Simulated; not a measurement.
# MgSc3: one candidate structure

Aim: relax MgSc3 from this start, TiAl3 (D0_22) type (I4/mmm, No. 139), and see where it ends.

Computed with an electronic-structure code (DFT PBE, scalar-relativistic, plane waves, PAW, unless a step's input says otherwise).

**1. Starting point**

It takes space group I4/mmm (No. 139, tetragonal). The conventional cell has a = 4.438 Å, b = 4.438 Å, c = 9.913 Å, α = 90.00°, β = 90.00°, γ = 90.00°. Mg (site symmetry 4/mmm) has 12 Sc at 3.14 to 3.33 Å as nearest neighbours. Sc (site symmetry 4/mmm) has 4 Mg at 3.14 Å and 8 Sc at 3.33 Å as nearest neighbours. Sc (site symmetry -4m2) is surrounded by 8 Sc at 3.14 to 3.33 Å and 4 Mg at 3.33 Å.

As a file:

```cif
data_structure
_symmetry_space_group_name_H-M 'I4/mmm'
_symmetry_Int_Tables_number 139
_cell_length_a 4.4376
_cell_length_b 4.4376
_cell_length_c 9.9126
_cell_angle_alpha 90.000
_cell_angle_beta 90.000
_cell_angle_gamma 90.000
_cell_volume 195.20
loop_
_atom_site_label
_atom_site_type_symbol
_atom_site_symmetry_multiplicity
_atom_site_Wyckoff_symbol
_atom_site_fract_x
_atom_site_fract_y
_atom_site_fract_z
_atom_site_occupancy
Mg1 Mg 2 a 0.00000 0.00000 0.00000 1
Sc1 Sc 2 b 0.50000 0.50000 0.00000 1
Sc2 Sc 4 d 0.50000 0.00000 0.25000 1
```

**2. Probe: one point at the start**

The input, input.yaml:

```yaml
crystal:
  lattice:
    - [-2.2188133271, 2.2188133271, 4.9563102891]
    - [2.2188133271, -2.2188133271, 4.9563102891]
    - [2.2188133271, 2.2188133271, -4.9563102891]
  atoms:
    - { symbol: Mg, position: [0.0, 0.0, 0.0] }
    - { symbol: Sc, position: [0.5, 0.5, 0.0] }
    - { symbol: Sc, position: [0.25, 0.75, 0.5] }
    - { symbol: Sc, position: [0.75, 0.25, 0.5] }
basis:
  ecutwfc: 420
kpoints:
  mp_grid: { grid: [6, 6, 6] }
hamiltonian:
  xc: pbe
scf:
  occupations: { method: gaussian, width: 0.1 }
  lower_state_search: "off"
output:
  forces: true
  stress: true
  eigenvalues: true
```

The run is started by

```console
$ dft run input.yaml --threads 1 --pin off --max-ram 2560MiB --backend cpu --events-out ev --progress --plain --runs-dir out
```

The log of the run, cut to the lines that bear on the results:

```text
Warning: RAYON_NUM_THREADS=1 ignored (pool sized by the plan → 1); use --threads N
[...]
Pseudopotentials: kind: paw
Pseudopotential: Mg, paw, valence charge 10, recommended cutoff 420 eV (normal), Mg.paw
Pseudopotential: Sc, paw, valence charge 11, recommended cutoff 420 eV (normal), Sc.paw
Functional definition: PBE
[...]
Crystal: 4 atoms, lattice volume = 97.602 Å³
Basis set: ecut = 420 eV, 1945 PW (Γ), exchange–correlation on 80×80×80 points (8 copies of the dense FFT grid, shifted against one another)
Bands: 26, of which v1, the nominal top of the filled ones, is band 22 counted from 1 (21 counted from 0)
Symmetry: 16 space group operations
Space group: I4/mmm (ITA 139), of the structure as read, at distance tolerance 4.6e-5 Å
k-points: 30 of 216
[...]
SCF iter   1: F=—  HF=-8330.980781 eV  |F-HF|=—  |Δ(HF+E_count)|=         —  Δρ=5.15e-3  dr2=6.19e-2  ethr=1.77e-3  ⟨swp⟩=4.1  Hψ=3019  notcnv=0
[...]
SCF iter   7: F=-8330.971334 eV  HF=-8330.971334 eV  |F-HF|=1.35e-8  |Δ(HF+E_count)|=   2.08e-9  Δρ=4.40e-6  dr2=3.13e-8  ethr=2.33e-10  ⟨swp⟩=5.5  Hψ=3149  notcnv=0
[...]
SCF converged after 7 iterations
Free energy (F): -8330.971334 eV
[...]
E sigma→0 (E₀):  -8330.947931 eV
Entropy (-TS):   -0.046806 eV (-11.702 meV/atom)
Fermi energy:    8.245520 eV
[...]
--- Forces (eV/Å), atoms counted from 1 ---
  atom   1  Mg     0.00000000    -0.00000000     0.00000000
  atom   2  Sc     0.00000000    -0.00000000    -0.00000000
  atom   3  Sc     0.00000000    -0.00000000     0.00000000
  atom   4  Sc    -0.00000000     0.00000000    -0.00000000
[...]
--- Stress (GPa, compression-positive) ---
        0.195396      -0.000000       0.000000
       -0.000000       0.195396      -0.000000
        0.000000      -0.000000      -1.507898
  P = ⅓ Tr σ = -0.3724 GPa (-3.724 kbar)
--- Band table (eV; the first three rows and the last of 30) ---
  k-point 0: bands = ["-66.7355", "-41.3673", "-41.3188", "-41.2697", "-33.4917", "-33.4917", "-33.4835", "-20.0830", "-20.0830", "-20.0600", "-19.9902", "-19.9902", "-19.8561", "-19.8135", "-19.8135", "-19.8112", "2.7394", "6.8344", "7.2292", "8.1479", "8.3158", "8.3158", "8.5523", [...]
[...]
```

It took 5 s on 1 thread of AMD EPYC 7R43 (Zen 3), shared host; peak memory 0.44 GiB.

From the probe: pressure -0.4 GPa, largest force 0.00 eV/Å, gap on this mesh none (metal). The gap decides the next run's mesh: 14×14×14 points.

**3. Relaxing cell and atoms**

Changes to input.yaml since step 2:

```diff
@@ -13,3 +13,3 @@
 kpoints:
-  mp_grid: { grid: [6, 6, 6] }
+  mp_grid: { grid: [14, 14, 14] }
 hamiltonian:
@@ -18,3 +18,2 @@
   occupations: { method: gaussian, width: 0.1 }
-  lower_state_search: "off"
 output:
@@ -23 +22,6 @@
   eigenvalues: true
+relax:
+  adjacent_minimum: "off"
+  f_tol: 0.01
+  max_steps: 80
+  cell: { stress_tol: 0.05 }
```

The run is started by

```console
$ dft run input.yaml --threads 1 --pin off --max-ram 2560MiB --backend cpu --events-out ev --progress --plain --runs-dir out
```

The log of the run:

```text
Warning: RAYON_NUM_THREADS=1 ignored (pool sized by the plan → 1); use --threads N
Engine: dft, x86_64-unknown-linux-gnu
Pseudopotentials: kind: paw
Pseudopotential: Mg, paw, valence charge 10, recommended cutoff 420 eV (normal), Mg.paw
Pseudopotential: Sc, paw, valence charge 11, recommended cutoff 420 eV (normal), Sc.paw
Functional definition: PBE
  parameter kappa = 0.804
  parameter beta = 0.06672455060314922
  exchange = pbe_x(kappa = kappa, mu = beta*pi^2/3)
  correlation = pbe_c(beta = beta)
Crystal: 4 atoms, lattice volume = 97.602 Å³
Basis set: ecut = 420 eV, 1945 PW (Γ), exchange–correlation on 80×80×80 points (8 copies of the dense FFT grid, shifted against one another)
Bands: 26, of which v1, the nominal top of the filled ones, is band 22 counted from 1 (21 counted from 0)
Symmetry: 16 space group operations
Space group: I4/mmm (ITA 139), of the structure as read, at distance tolerance 4.6e-5 Å
k-points: 244 of 2744
Non-local potential: Mg, projectors of the file, l = 0: 3, l = 1: 2, l = 2: 1
Non-local potential: Sc, projectors of the file, l = 0: 3, l = 1: 2, l = 2: 3, l = 3: 1
PAW form: soft (Blöchl's): semilocal exchange-correlation on the pseudo side does not see the compensation charge
PAW one-centre angular grid: Mg, 110 points (default); XC on 64 Gauss nodes
PAW one-centre angular grid: Sc, 590 points (default); XC on 64 Gauss nodes
Initial density: superposition of atomic densities (neutral atoms: chi_scale 0, normalization atom), corrected by the library's trained network
Initial wavefunctions: pseudopotential atomic-orbital guess
Functional: x = pbe(κ = 0.804, μ = 0.2195149727645171), c = pbe(β = 0.06672455060314922)
SCF iter   1: F=—  HF=-8330.981472 eV  |F-HF|=—  |Δ(HF+E_count)|=         —  Δρ=5.17e-3  dr2=6.36e-2  ethr=1.77e-3  ⟨swp⟩=4.1  Hψ=24416  notcnv=0
preconditioner: auto → Kerker (q_TF=auto, 2.380 Å⁻¹)  [metal: Δε(μ)=0.003 eV  Ē_g=2.246 eV  σ=0.100 eV  W_gap=0.02  n_scr=30 (ndim 8)  ℏωp=12.5 eV  f_vac=0.000  D(μ)=8.81/eV (n_scr^D=106)]
SCF iter   2: F=—  HF=-8330.973216 eV  |F-HF|=—  |Δ(HF+E_count)|=   8.26e-3  Δρ=2.48e-3  dr2=7.83e-3  ethr=1.48e-4  ⟨swp⟩=1.9  Hψ=9677  notcnv=0
SCF iter   3: F=—  HF=-8330.972100 eV  |F-HF|=—  |Δ(HF+E_count)|=   1.12e-3  Δρ=1.21e-3  dr2=3.17e-3  ethr=1.82e-5  ⟨swp⟩=2.0  Hψ=8139  notcnv=0
SCF iter   4: F=—  HF=-8330.971670 eV  |F-HF|=—  |Δ(HF+E_count)|=   4.31e-4  Δρ=3.46e-4  dr2=1.52e-4  ethr=7.38e-6  ⟨swp⟩=2.0  Hψ=7364  notcnv=0
SCF iter   5: F=—  HF=-8330.971652 eV  |F-HF|=—  |Δ(HF+E_count)|=   1.81e-5  Δρ=8.31e-5  dr2=1.08e-5  ethr=3.55e-7  ⟨swp⟩=2.0  Hψ=8022  notcnv=0
SCF iter   6: F=—  HF=-8330.971657 eV  |F-HF|=—  |Δ(HF+E_count)|=   5.32e-6  Δρ=1.86e-5  dr2=3.32e-7  ethr=2.51e-8  ⟨swp⟩=2.0  Hψ=8973  notcnv=0
SCF iter   7: F=-8330.971657 eV  HF=-8330.971657 eV  |F-HF|=1.26e-8  |Δ(HF+E_count)|=   8.33e-9  Δρ=4.29e-6  dr2=3.01e-8  ethr=2.33e-10  ⟨swp⟩=5.6  Hψ=25671  notcnv=0
SCF 1 converged in 7 iterations: F = -8330.971657 eV  dr2 = 3.01e-8
relax step   1: F+E_penalty+E_count = -8330.97165703 eV  Δ(F+E_penalty+E_count) = +0.000e0 eV  max|allowed force component| = 5.204e-18 eV/Å  Δτ_max = 0.0000 Å  P = -0.376 GPa  Ω = 97.602 Å³  (7 SCF iters, dr2 threshold 1.00e-7 eV, accepted)
Crystal: 4 atoms, lattice volume = 96.685 Å³
Basis set: ecut = 420 eV, 1929 PW (Γ), exchange–correlation on 80×80×80 points (8 copies of the dense FFT grid, shifted against one another)
Initial density: handed on by an earlier stage of this run
Initial wavefunctions: those handed on with the density
iter 1 solved again at ethr=6.41e-6 eV; its pass at ethr=3.10e-3 eV (dr2=2.76e-3 eV) is discarded
SCF iter   1: F=—  HF=-8330.990873 eV  |F-HF|=—  |Δ(HF+E_count)|=         —  Δρ=1.50e-3  dr2=2.74e-3  ethr=6.41e-6  ⟨swp⟩=2.0  Hψ=39404  notcnv=0
preconditioner: auto → Kerker (q_TF=auto, 2.384 Å⁻¹)  [metal: Δε(μ)=0.002 eV  Ē_g=2.239 eV  σ=0.100 eV  W_gap=0.01  n_scr=22 (ndim 8)  ℏωp=12.5 eV  f_vac=0.000  D(μ)=9.42/eV (n_scr^D=114)]
SCF iter   2: F=—  HF=-8330.990699 eV  |F-HF|=—  |Δ(HF+E_count)|=   1.74e-4  Δρ=9.13e-4  dr2=9.34e-4  ethr=6.36e-6  ⟨swp⟩=1.9  Hψ=6982  notcnv=0
SCF iter   3: F=—  HF=-8330.990678 eV  |F-HF|=—  |Δ(HF+E_count)|=   2.18e-5  Δρ=5.37e-4  dr2=5.26e-4  ethr=2.17e-6  ⟨swp⟩=2.0  Hψ=8707  notcnv=0
SCF iter   4: F=—  HF=-8330.990631 eV  |F-HF|=—  |Δ(HF+E_count)|=   4.69e-5  Δρ=8.77e-5  dr2=8.05e-6  ethr=1.22e-6  ⟨swp⟩=2.0  Hψ=7601  notcnv=0
SCF iter   5: F=—  HF=-8330.990636 eV  |F-HF|=—  |Δ(HF+E_count)|=   4.82e-6  Δρ=1.74e-5  dr2=2.68e-7  ethr=9.30e-10  ⟨swp⟩=4.1  Hψ=29408  notcnv=0
SCF iter   6: F=-8330.990636 eV  HF=-8330.990636 eV  |F-HF|=1.11e-8  |Δ(HF+E_count)|=   6.11e-9  Δρ=4.31e-6  dr2=2.17e-8  ethr=6.23e-10  ⟨swp⟩=2.0  Hψ=22972  notcnv=0
SCF 2 converged in 6 iterations: F = -8330.990636 eV  dr2 = 2.17e-8
relax step   2: F+E_penalty+E_count = -8330.99063553 eV  Δ(F+E_penalty+E_count) = -1.898e-2 eV  max|allowed force component| = 2.168e-18 eV/Å  Δτ_max = 0.0000 Å  P = +0.062 GPa  Ω = 96.685 Å³  energy of the carried Pulay correction = +1.026e-4 eV  (6 SCF iters, dr2 threshold 4.00e-7 eV, accepted)
Crystal: 4 atoms, lattice volume = 98.173 Å³
Basis set: ecut = 420 eV, 1975 PW (Γ), exchange–correlation on 80×80×80 points (8 copies of the dense FFT grid, shifted against one another)
iter 1 solved again at ethr=5.04e-5 eV; its pass at ethr=3.10e-3 eV (dr2=2.17e-2 eV) is discarded
SCF iter   1: F=—  HF=-8331.013359 eV  |F-HF|=—  |Δ(HF+E_count)|=         —  Δρ=4.33e-3  dr2=2.13e-2  ethr=5.04e-5  ⟨swp⟩=2.0  Hψ=39460  notcnv=0
preconditioner: auto → Kerker (q_TF=auto, 2.378 Å⁻¹)  [metal: Δε(μ)=0.001 eV  Ē_g=2.231 eV  σ=0.100 eV  W_gap=0.00  n_scr=22 (ndim 8)  ℏωp=12.4 eV  f_vac=0.000  D(μ)=9.17/eV (n_scr^D=114)]
SCF iter   2: F=—  HF=-8331.012305 eV  |F-HF|=—  |Δ(HF+E_count)|=   1.05e-3  Δρ=2.73e-3  dr2=8.16e-3  ethr=4.96e-5  ⟨swp⟩=1.9  Hψ=6941  notcnv=0
SCF iter   3: F=—  HF=-8331.012416 eV  |F-HF|=—  |Δ(HF+E_count)|=   1.11e-4  Δρ=1.67e-3  dr2=5.14e-3  ethr=1.90e-5  ⟨swp⟩=2.0  Hψ=8352  notcnv=0
SCF iter   4: F=—  HF=-8331.011911 eV  |F-HF|=—  |Δ(HF+E_count)|=   5.05e-4  Δρ=2.82e-4  dr2=6.61e-5  ethr=1.19e-5  ⟨swp⟩=2.0  Hψ=7531  notcnv=0
SCF iter   5: F=—  HF=-8331.011916 eV  |F-HF|=—  |Δ(HF+E_count)|=   4.57e-6  Δρ=5.16e-5  dr2=2.28e-6  ethr=1.54e-7  ⟨swp⟩=2.0  Hψ=9126  notcnv=0
SCF iter   6: F=-8331.011916 eV  HF=-8331.011916 eV  |F-HF|=4.18e-8  |Δ(HF+E_count)|=   2.21e-7  Δρ=1.24e-5  dr2=1.34e-7  ethr=9.30e-10  ⟨swp⟩=6.4  Hψ=30062  notcnv=0
SCF 3 converged in 6 iterations: F = -8331.011916 eV  dr2 = 1.34e-7
relax step   3: F+E_penalty+E_count = -8331.01191610 eV  Δ(F+E_penalty+E_count) = -2.128e-2 eV  max|allowed force component| = 2.168e-19 eV/Å  Δτ_max = 0.0000 Å  P = -0.733 GPa  Ω = 98.173 Å³  energy of the carried Pulay correction = -8.285e-5 eV  (6 SCF iters, dr2 threshold 4.00e-7 eV, accepted)
Crystal: 4 atoms, lattice volume = 95.887 Å³
Basis set: ecut = 420 eV, 1863 PW (Γ), exchange–correlation on 80×80×80 points (8 copies of the dense FFT grid, shifted against one another)
iter 1 solved again at ethr=2.26e-6 eV; its pass at ethr=3.10e-3 eV (dr2=9.71e-4 eV) is discarded
SCF iter   1: F=—  HF=-8331.015028 eV  |F-HF|=—  |Δ(HF+E_count)|=         —  Δρ=1.07e-3  dr2=9.32e-4  ethr=2.26e-6  ⟨swp⟩=2.1  Hψ=42572  notcnv=0
preconditioner: auto → Kerker (q_TF=auto, 2.387 Å⁻¹)  [metal: Δε(μ)=0.001 eV  Ē_g=2.256 eV  σ=0.100 eV  W_gap=0.01  n_scr=22 (ndim 8)  ℏωp=12.6 eV  f_vac=0.000  D(μ)=8.91/eV (n_scr^D=112)]
SCF iter   2: F=—  HF=-8331.014991 eV  |F-HF|=—  |Δ(HF+E_count)|=   3.64e-5  Δρ=6.70e-4  dr2=3.93e-4  ethr=2.17e-6  ⟨swp⟩=1.3  Hψ=6425  notcnv=0
SCF iter   3: F=—  HF=-8331.015005 eV  |F-HF|=—  |Δ(HF+E_count)|=   1.39e-5  Δρ=3.05e-4  dr2=1.61e-4  ethr=9.14e-7  ⟨swp⟩=2.0  Hψ=7454  notcnv=0
SCF iter   4: F=—  HF=-8331.014989 eV  |F-HF|=—  |Δ(HF+E_count)|=   1.63e-5  Δρ=7.99e-5  dr2=5.31e-6  ethr=3.75e-7  ⟨swp⟩=2.0  Hψ=7505  notcnv=0
SCF iter   5: F=-8331.014989 eV  HF=-8331.014989 eV  |F-HF|=2.07e-8  |Δ(HF+E_count)|=   4.80e-7  Δρ=1.32e-5  dr2=8.09e-8  ethr=9.30e-10  ⟨swp⟩=3.8  Hψ=28114  notcnv=0
SCF 4 converged in 5 iterations: F = -8331.014989 eV  dr2 = 8.09e-8
relax step   4: F+E_penalty+E_count = -8331.01498944 eV  Δ(F+E_penalty+E_count) = -3.073e-3 eV  max|allowed force component| = 3.469e-18 eV/Å  Δτ_max = 0.0000 Å  P = +0.380 GPa  Ω = 95.887 Å³  energy of the carried Pulay correction = +1.808e-4 eV  (5 SCF iters, dr2 threshold 4.00e-7 eV, accepted)
Crystal: 4 atoms, lattice volume = 96.619 Å³
Basis set: ecut = 420 eV, 1895 PW (Γ), exchange–correlation on 80×80×80 points (8 copies of the dense FFT grid, shifted against one another)
iter 1 solved again at ethr=2.89e-7 eV; its pass at ethr=3.10e-3 eV (dr2=1.24e-4 eV) is discarded
SCF iter   1: F=—  HF=-8331.015972 eV  |F-HF|=—  |Δ(HF+E_count)|=         —  Δρ=3.70e-4  dr2=1.10e-4  ethr=2.89e-7  ⟨swp⟩=2.5  Hψ=40361  notcnv=0
preconditioner: auto → Kerker (q_TF=auto, 2.384 Å⁻¹)  [metal: Δε(μ)=0.001 eV  Ē_g=2.245 eV  σ=0.100 eV  W_gap=0.00  n_scr=22 (ndim 8)  ℏωp=12.5 eV  f_vac=0.000  D(μ)=9.05/eV (n_scr^D=112)]
SCF iter   2: F=—  HF=-8331.015969 eV  |F-HF|=—  |Δ(HF+E_count)|=   2.88e-6  Δρ=2.30e-4  dr2=4.60e-5  ethr=2.55e-7  ⟨swp⟩=1.2  Hψ=6408  notcnv=0
SCF iter   3: F=—  HF=-8331.015969 eV  |F-HF|=—  |Δ(HF+E_count)|=   6.08e-7  Δρ=8.77e-5  dr2=1.33e-5  ethr=1.07e-7  ⟨swp⟩=2.0  Hψ=7522  notcnv=0
SCF iter   4: F=—  HF=-8331.015968 eV  |F-HF|=—  |Δ(HF+E_count)|=   1.19e-6  Δρ=2.75e-5  dr2=7.08e-7  ethr=3.10e-8  ⟨swp⟩=2.0  Hψ=7537  notcnv=0
SCF iter   5: F=-8331.015968 eV  HF=-8331.015968 eV  |F-HF|=3.55e-9  |Δ(HF+E_count)|=   4.72e-8  Δρ=4.47e-6  dr2=1.17e-8  ethr=9.30e-10  ⟨swp⟩=5.1  Hψ=25834  notcnv=0
SCF 5 converged in 5 iterations: F = -8331.015968 eV  dr2 = 1.17e-8
relax step   5: F+E_penalty+E_count = -8331.01596834 eV  Δ(F+E_penalty+E_count) = -9.789e-4 eV  max|allowed force component| = 3.253e-19 eV/Å  Δτ_max = 0.0000 Å  P = +0.011 GPa  Ω = 96.619 Å³  energy of the carried Pulay correction = +9.538e-5 eV  (5 SCF iters, dr2 threshold 4.00e-7 eV, accepted)
Initial wavefunctions: pseudopotential atomic-orbital guess (no wavefunctions were taken with the density)
iter 1 solved again at ethr=1.25e-7 eV; its pass at ethr=3.10e-3 eV (dr2=5.38e-5 eV) is discarded
SCF iter   1: F=—  HF=-8331.015915 eV  |F-HF|=—  |Δ(HF+E_count)|=         —  Δρ=9.11e-5  dr2=8.53e-7  ethr=1.25e-7  ⟨swp⟩=3.1  Hψ=41344  notcnv=0
preconditioner: auto → Kerker (q_TF=auto, 2.384 Å⁻¹)  [metal: Δε(μ)=0.001 eV  Ē_g=2.245 eV  σ=0.100 eV  W_gap=0.00  n_scr=22 (ndim 8)  ℏωp=12.5 eV  f_vac=0.000  D(μ)=9.04/eV (n_scr^D=112)]
SCF iter   2: F=—  HF=-8331.015921 eV  |F-HF|=—  |Δ(HF+E_count)|=   5.21e-6  Δρ=4.64e-5  dr2=2.17e-7  ethr=1.98e-9  ⟨swp⟩=2.6  Hψ=11533  notcnv=0
SCF iter   3: F=—  HF=-8331.015922 eV  |F-HF|=—  |Δ(HF+E_count)|=   1.44e-6  Δρ=3.73e-6  dr2=4.80e-9  ethr=5.05e-10  ⟨swp⟩=2.0  Hψ=11194  notcnv=0
SCF iter   4: F=—  HF=-8331.015922 eV  |F-HF|=—  |Δ(HF+E_count)|=   5.09e-9  Δρ=5.33e-7  dr2=3.76e-10  ethr=1.12e-11  ⟨swp⟩=2.7  Hψ=11172  notcnv=0
SCF iter   5: F=—  HF=-8331.015922 eV  |F-HF|=—  |Δ(HF+E_count)|=  3.46e-11  Δρ=4.12e-7  dr2=2.94e-10  ethr=1.00e-12  ⟨swp⟩=4.7  Hψ=23104  notcnv=0
SCF iter   6: F=-8331.015922 eV  HF=-8331.015922 eV  |F-HF|=0.00e0  |Δ(HF+E_count)|=  3.09e-11  Δρ=9.13e-8  dr2=7.21e-12  ethr=1.00e-12  ⟨swp⟩=3.0  Hψ=22516  notcnv=0
SCF 6 converged in 6 iterations: F = -8331.015922 eV  dr2 = 7.21e-12
relax step   6: F+E_penalty+E_count = -8331.01592205 eV  Δ(F+E_penalty+E_count) = +4.629e-5 eV  max|allowed force component| = 2.168e-19 eV/Å  Δτ_max = 0.0000 Å  P = +0.006 GPa  Ω = 96.619 Å³  stress off target by 1.81e-2 GPa  SCF on the basis re-selected at this cell (its energy is not comparable with the rows above)  (6 SCF iters)
basis re-selected at this cell: Δ(F+E_penalty+E_count) = +4.629e-5 eV, ΔP = -0.005 GPa vs the last step (what re-selecting the basis moved, of the pressure what is left beyond the Pulay correction that the steps carried, after the strain that the cell walked since its last selection, with what the two solves' SCF thresholds leave and, on support functions, any second-order correction that the steps lacked; it is no measure of the basis error at this ecutwfc). This SCF's stress stands 1.81e-2 GPa from its target on what of the cell is left free (relax.cell.stress_tol is 5.00e-2 GPa) and its largest allowed force component is 2.17e-19 eV/Å (relax.f_tol is 1.00e-2 eV/Å): within both
SCF converged after 6 iterations
Free energy (F): -8331.015922 eV
Harris-Foulkes:  -8331.015922 eV  (|F-HF|=0.00e0)
Internal energy: -8330.970700 eV  (E = F + TS)
E sigma→0 (E₀):  -8330.993311 eV
Entropy (-TS):   -0.045222 eV (-11.305 meV/atom)
Fermi energy:    8.373401 eV
--- Per-component energies (eV) ---
  E_band       = -860.675832
  E_kinetic    = 855.487671
  E_local      = -4146.842373  (includes V_loc(G=0)·N_el)
  E_nonlocal   = 345.932196
  E_hartree    = 1441.589254
  E_xc         = -340.415089
  E_vxc        = -422.760210  (∫ρ·V_xc dr)
  E_paw        = -3158.676823  (= ΣΔE_a)
  E_vpaw       = -375.671661  (= ΣTr[D̂ρ^β])
  E_aug_tail   = 0.000026  (compensation charges beyond the density's cutoff)
  E_ewald      = -3328.045561
  E_smearing   = -0.045222  (= −TS)
  E_closure    = 0.000000  (closes the sum)
  Σ components = -8331.015922   (vs F -8331.015922, Δ=0.00e0)
--- Forces (eV/Å), atoms counted from 1 ---
  atom   1  Mg     0.00000000     0.00000000     0.00000000
  atom   2  Sc     0.00000000     0.00000000    -0.00000000
  atom   3  Sc    -0.00000000     0.00000000     0.00000000
  atom   4  Sc    -0.00000000     0.00000000     0.00000000
  max |Σ_I F_I| component: 8.67e-19 eV/Å
--- Stress (GPa, compression-positive) ---
        0.000518       0.000000       0.000000
        0.000000       0.000518       0.000000
       -0.000000       0.000000       0.018061
  P = ⅓ Tr σ = 0.0064 GPa (0.064 kbar)
--- Band table (eV; the first three rows and the last of 244) ---
  k-point 0: bands = ["-66.5144", "-41.2079", "-41.1517", "-41.1335", "-33.2773", "-33.2627", "-33.2627", "-19.9498", "-19.8961", "-19.8961", "-19.8047", "-19.8047", "-19.7825", "-19.6785", "-19.6785", "-19.6720", "2.8253", "7.1789", "7.4757", "8.1677", "8.2037", "8.2037", "8.7349", "9.0684", "9.0684", "9.9905"]
  k-point 1: bands = ["-66.5144", "-41.2065", "-41.1527", "-41.1339", "-33.2773", "-33.2627", "-33.2627", "-19.9523", "-19.8927", "-19.8861", "-19.8198", "-19.8065", "-19.7690", "-19.6877", "-19.6772", "-19.6731", "2.9073", "7.2361", "7.5067", "7.9937", "8.1628", "8.2664", "8.8254", "8.9669", "9.0712", "9.8281"]
  k-point 2: bands = ["-66.5144", "-41.2024", "-41.1554", "-41.1352", "-33.2773", "-33.2627", "-33.2627", "-19.9593", "-19.8827", "-19.8582", "-19.8428", "-19.8129", "-19.7504", "-19.7119", "-19.6766", "-19.6738", "3.1497", "7.3861", "7.5954", "7.6596", "8.0944", "8.3333", "8.6775", "9.0361", "9.0813", "9.5191"]
  k-point 243: bands = ["-66.5144", "-41.1913", "-41.1519", "-41.1501", "-33.2772", "-33.2627", "-33.2627", "-19.9427", "-19.9427", "-19.8297", "-19.8016", "-19.7768", "-19.7254", "-19.7254", "-19.7105", "-19.7105", "4.5711", "4.8762", "6.8949", "7.6337", "8.2287", "8.2287", "8.6130", "9.6839", "9.6839", "9.9942"]
--- Relaxed structure (5 steps of the walk, 5 accepted, 1 SCFs on fresh bases) ---
  F+E_penalty+E_count = -8331.01592205 eV   max|allowed force component| = 2.168e-19 eV/Å   (the final SCF, on the basis selected at the relaxed cell)
  cell:  # Å, volume = 96.6188 Å³
    - [-2.3069254831723525, 2.3069254831723525, 4.538731299791479]
    - [2.3069254831723525, -2.3069254831723525, 4.538731299791479]
    - [2.3069254831723525, 2.3069254831723525, -4.538731299791479]
  atoms:
    - { symbol: Mg, position: [3.4035369315230877e-35, -5.295880204126959e-36, -4.882499940334076e-35] }
    - { symbol: Sc, position: [0.5, 0.5, 5.27887081572011e-34] }
    - { symbol: Sc, position: [0.24999999999999994, 0.7500000000000001, 0.5000000000000001] }
    - { symbol: Sc, position: [0.7500000000000001, 0.24999999999999994, 0.5000000000000001] }
```

Wall time 4.5 min (1 thread of AMD EPYC 7R43 (Zen 3), shared host); peak memory 0.78 GiB.

Relaxation path:

| step | energy from step 1 (eV/cell) | largest force component (eV/Å) | pressure (GPa) | volume (Å³) |
| --- | --- | --- | --- | --- |
| 1 | 0.0000 | 0.0000 | -0.38 | 97.60 |
| 2 | -0.0190 | 0.0000 | 0.06 | 96.68 |
| 3 | -0.0403 | 0.0000 | -0.73 | 98.17 |
| 4 | -0.0433 | 0.0000 | 0.38 | 95.89 |
| 5 | -0.0443 | 0.0000 | 0.01 | 96.62 |
| 6 | -0.0443 | 0.0000 | 0.01 | 96.62 |

Step 1 is the start. Step 6 repeats the geometry before it on a plane-wave basis chosen anew for that cell, so its energy need not be comparable with the rows above.

Lengths and angles in the start's conventional setting:

|  | before | after | change |
| --- | --- | --- | --- |
| a (Å) | 4.438 | 4.614 | +4.0 % |
| b (Å) | 4.438 | 4.614 | +4.0 % |
| c (Å) | 9.913 | 9.077 | -8.4 % |
| volume (Å³/atom) | 24.40 | 24.15 | -1.0 % |
| shortest distance (Å) | 3.138 | 3.236 | +3.1 % |
| space group (0.01 Å) | I4/mmm | I4/mmm | same |

Forces and stress were held to the start's 16 operations: a distortion of lower symmetry was not tested.

[end of part 1 of 2]
